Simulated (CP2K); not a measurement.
# SiN2H4F (SMILES N[Si](N)F): PM6

What is the vertical ionisation energy of SiN2H4F at PM6? 

Program for the calculation: CP2K 2026.2.

7 further runs of the same task are left out: 2 that didn't finish, 5 set aside as unsound or not needed.

## Step 1: Starting point

The species is SiN2H4F (8 atoms), meant as a doublet with charge 0. As SMILES, `N[Si](N)F`. The coordinates come from a PBE0-D4/def2-TZVP relaxation. This is one conformer, not always the lowest.

Bond lengths: N1–Si2 1.712 Å, Si2–N3 1.701 Å, Si2–F4 1.611 Å, N1–H5 1.008 Å, N1–H6 1.008 Å, N3–H7 1.005 Å, N3–H8 1.009 Å. Angles: N1–Si2–N3 106.6°, N1–Si2–F4 103.4°, N3–Si2–F4 115.9°, Si2–N1–H5 119.3°, Si2–N1–H6 119.1°, Si2–N3–H7 121.7°, Si2–N3–H8 121.3°, H5–N1–H6 111.5°, H7–N3–H8 112.7°.

## Step 2: Energy and gradient at PM6

job.inp reads:

```
&FORCE_EVAL
   METHOD QUICKSTEP
   &DFT
      MULTIPLICITY 2
      SPIN_POLARIZED T
      &QS
         METHOD PM6
         EPS_DEFAULT 1.0E-10
         &SE
            &COULOMB
               CUTOFF [angstrom] 50
               RC_RANGE [angstrom] 0
            &END COULOMB
            &EXCHANGE
               CUTOFF [angstrom] 50
               RC_RANGE [angstrom] 0
            &END EXCHANGE
         &END SE
      &END QS
      &POISSON
         PERIODIC NONE
         POISSON_SOLVER ANALYTIC
      &END POISSON
      &SCF
         SCF_GUESS ATOMIC
         EPS_SCF 1.0E-07
         MAX_SCF 50
         &OT
            MINIMIZER DIIS
            PRECONDITIONER FULL_ALL
         &END OT
         &OUTER_SCF
            EPS_SCF 1.0E-07
            MAX_SCF 5
         &END OUTER_SCF
      &END SCF
      &PRINT
         &MOMENTS
            PERIODIC F
            REFERENCE COM
            MAX_MOMENT 1
         &END MOMENTS
         &MO_CUBES
            NLUMO 1
            NHOMO -1
            WRITE_CUBE F
         &END MO_CUBES
         &HIRSHFELD OFF
         &END HIRSHFELD
      &END PRINT
   &END DFT
   &SUBSYS
      &CELL
         ABC 19 19 19.3
         PERIODIC NONE
      &END CELL
      &COORD
         N      8.526650    10.286550     9.455500
         Si     9.858750     9.234350     9.234100
         N     10.121850     8.461750    10.726100
         F      9.386850     8.283850     8.021400
         H      8.009850    10.603950     8.650400
         H      8.577750    10.999750    10.165600
         H     10.990150     8.000250    10.935900
         H      9.352650     8.112750    11.278600
      &END COORD
   &END SUBSYS
   &PRINT
      &FORCES ON
      &END FORCES
   &END PRINT
&END FORCE_EVAL

&GLOBAL
   PROJECT_NAME job
   RUN_TYPE ENERGY_FORCE
   PRINT_LEVEL MEDIUM
&END GLOBAL
```

Started as:

```bash
$ OMP_NUM_THREADS=1 cp2k.psmp -i job.inp -o job.out
```

Log:

```text
CP2K| version string:                                       CP2K version 2026.2
[...]
 GLOBAL| Method name                                                        CP2K
[...]
 GLOBAL| Run type                                                   ENERGY_FORCE
[...]
                             - Atoms:                                          8
[...]
                             - Spherical basis functions:                     25
[...]
 Number of electrons:                                                         13
[...]
     1 OT DIIS     0.15E+00    0.0     0.17754215       -30.5604467296 -3.06E+01
[...]
    12 OT DIIS     0.15E+00    0.0     0.00000010       -35.2545136587 -1.45E-12
  *** SCF run converged in    12 steps ***
  Core-core repulsion energy [eV]:                           1392.06334369050887
  Core Hamiltonian energy [eV]:                             -1597.34452924035827
  Two-electron integral energy [eV]:                        -1508.08583658505495
  Electronic energy [eV]:                                   -2351.38744753288574
  Total energy [eV]:                                         -959.32410384237676
  Atomic reference energy [eV]:                               955.83366755220857
  Heat of formation [kcal/mol]:                               -80.49137940093658
[...]
 SE_DIPOLE| Moment [Debye]         -0.10184275      -1.11960720      -2.09288357
 SE_DIPOLE| Derivative [a.u.]       0.00000000       0.00000000       0.00000000
 *** WARNING in qs_scf_post_se.F:140 :: Printing of MO cube files not ***
 *** implemented for Semi-Empirical method.                           ***
 ENERGY| Total FORCE_EVAL ( QS ) energy [hartree]            -35.254513658677524
 FORCES| Atomic forces [hartree/bohr]
 FORCES|   Atom     x               y               z               |f|
 FORCES|      1  1.26250825E-02  1.23406287E-02 -7.85078151E-03   1.93214543E-02
 FORCES|      2 -2.56486457E-02 -1.80989019E-02 -4.00576681E-03   3.16460020E-02
 FORCES|      3  8.09233307E-03 -1.35214764E-03 -6.21952538E-03   1.02954676E-02
 FORCES|      4  1.34409505E-02  6.63495965E-03  5.17659039E-03   1.58580872E-02
 FORCES|      5 -7.29813759E-03  2.07064709E-03  2.09156391E-04   7.58908018E-03
 FORCES|      6 -5.08907758E-03  2.28336613E-03  3.29402746E-03   6.47789228E-03
 FORCES|      7  2.26131144E-03 -2.81573015E-03  5.02240484E-03   6.18598546E-03
 FORCES|      8  1.61618332E-03 -1.06282187E-03  4.37389463E-03   4.78252998E-03
 FORCES| Sum     4.61436445E-16 -1.11022302E-16 -3.74700271E-16
 FORCES| Total atomic force                                       6.04689868E-16
[...]
```

It took 1.6 s on 1 thread of AMD EPYC 9R45 (Zen 5), shared host; peak memory 0.19 GiB.

## Step 3: The singlet cation at the same level

qs.inp reads:

```
&GLOBAL
    PROJECT_NAME qs
    RUN_TYPE ENERGY_FORCE
    PRINT_LEVEL MEDIUM
&END GLOBAL

&FORCE_EVAL
    METHOD QS
    &DFT
        CHARGE 1
        &QS
            METHOD PM6
            EPS_DEFAULT 1.0E-10
            &SE
                &COULOMB
                    CUTOFF [angstrom] 50
                    RC_RANGE [angstrom] 0
                &END COULOMB
                &EXCHANGE
                    CUTOFF [angstrom] 50
                    RC_RANGE [angstrom] 0
                &END EXCHANGE
            &END SE
        &END QS
        &POISSON
            PERIODIC NONE
            POISSON_SOLVER ANALYTIC
        &END POISSON
        &SCF
            SCF_GUESS ATOMIC
            EPS_SCF 1.0E-07
            MAX_SCF 30
            &OT
                MINIMIZER DIIS
                PRECONDITIONER FULL_SINGLE_INVERSE
            &END OT
            &OUTER_SCF
                EPS_SCF 1.0E-07
                MAX_SCF 10
            &END OUTER_SCF
        &END SCF
        &PRINT
            &MOMENTS
                PERIODIC F
                REFERENCE COM
                MAX_MOMENT 1
            &END MOMENTS
            &MO_CUBES
                NLUMO 5
                NHOMO -1
                WRITE_CUBE F
            &END MO_CUBES
            &HIRSHFELD OFF
            &END HIRSHFELD
        &END PRINT
    &END DFT
    &SUBSYS
        &CELL
            ABC 19 19 19.3
            PERIODIC NONE
        &END CELL
        &COORD
            N      8.526650    10.286550     9.455500
            Si     9.858750     9.234350     9.234100
            N     10.121850     8.461750    10.726100
            F      9.386850     8.283850     8.021400
            H      8.009850    10.603950     8.650400
            H      8.577750    10.999750    10.165600
            H     10.990150     8.000250    10.935900
            H      9.352650     8.112750    11.278600
        &END COORD
    &END SUBSYS
    &PRINT
        &FORCES ON
        &END FORCES
    &END PRINT
&END FORCE_EVAL
```

Started as:

```bash
$ OMP_NUM_THREADS=1 cp2k.psmp -i qs.inp > qs.out 2>&1
```

Log:

```text
CP2K| version string:                                       CP2K version 2026.2
[...]
 GLOBAL| Method name                                                        CP2K
[...]
 GLOBAL| Run type                                                   ENERGY_FORCE
[...]
                             - Atoms:                                          8
[...]
                             - Spherical basis functions:                     25
[...]
 Number of electrons:                                                         24
[...]
     1 OT DIIS     0.80E-01    0.0     0.36737248       -29.9973039723 -3.00E+01
[...]
    19 OT DIIS     0.80E-01    0.0     0.00000006       -35.0003530418 -6.54E-13
  *** SCF run converged in    19 steps ***
  Core-core repulsion energy [eV]:                           1392.06334369050887
  Core Hamiltonian energy [eV]:                             -1569.65464813463518
  Two-electron integral energy [eV]:                        -1549.63347458150656
  Electronic energy [eV]:                                   -2344.47138542538869
  Total energy [eV]:                                         -952.40804173487959
  Atomic reference energy [eV]:                               955.83366755220857
  Heat of formation [kcal/mol]:                                78.99681427360589
[...]
 SE_DIPOLE| Moment [Debye]         -2.91727901      -2.90442493      -1.48582901
 SE_DIPOLE| Derivative [a.u.]       0.00000000       0.00000000       0.00000000
 *** WARNING in qs_scf_post_se.F:140 :: Printing of MO cube files not ***
 *** implemented for Semi-Empirical method.                           ***
 ENERGY| Total FORCE_EVAL ( QS ) energy [hartree]            -35.000353041780805
 FORCES| Atomic forces [hartree/bohr]
 FORCES|   Atom     x               y               z               |f|
 FORCES|      1  4.01952238E-02 -2.17422982E-03 -1.26982201E-02   4.22093365E-02
 FORCES|      2 -5.46503183E-02 -2.58445116E-02  6.55131239E-03   6.08072016E-02
 FORCES|      3  1.26158859E-02  1.43950252E-02 -3.10918422E-02   3.65113678E-02
 FORCES|      4  2.06126351E-02  1.67968454E-02  1.73819161E-02   3.17670545E-02
 FORCES|      5 -1.18880443E-02  2.03143573E-03 -3.15477405E-03   1.24661513E-02
 FORCES|      6 -7.30939964E-03  4.23088446E-03  8.12229408E-03   1.17174813E-02
 FORCES|      7  4.61412611E-03 -7.07371172E-03  8.37617635E-03   1.18948681E-02
 FORCES|      8 -4.19010869E-03 -2.36173767E-03  6.51313744E-03   8.09665209E-03
 FORCES| Sum    -2.77555756E-17 -5.27355937E-16 -2.63677968E-16
 FORCES| Total atomic force                                       5.90254798E-16
[...]
```

It took 1.1 s on 1 thread of AMD EPYC 9R45 (Zen 5), shared host; peak memory 0.19 GiB.

## Step 4: Outcome

At PM6:

| quantity | value |
| --- | --- |
| doublet SiN2H4F: total energy | -35.25451 Eh |
| doublet SiN2H4F: dipole moment | 2.38 D |
| doublet SiN2H4F: heat of formation at this unrelaxed shape | -80.5 kcal/mol |
| doublet SiN2H4F: largest force on an atom | 1.627 eV/Å |
| singlet cation: total energy | -35.00035 Eh |
| singlet cation: heat of formation at this unrelaxed shape | 79.0 kcal/mol |
| singlet cation: largest force on an atom | 3.127 eV/Å |
| vertical ionisation energy (to the singlet cation) | 6.916 eV |

**Reading.** The vertical ionisation energy comes to 6.92 eV (667 kJ/mol). The largest force (doublet SiN2H4F) is 1.63 eV/Å: the shape isn't a stationary point for this species at this level. Only the singlet of the ionised species was computed; a triplet could lie lower.
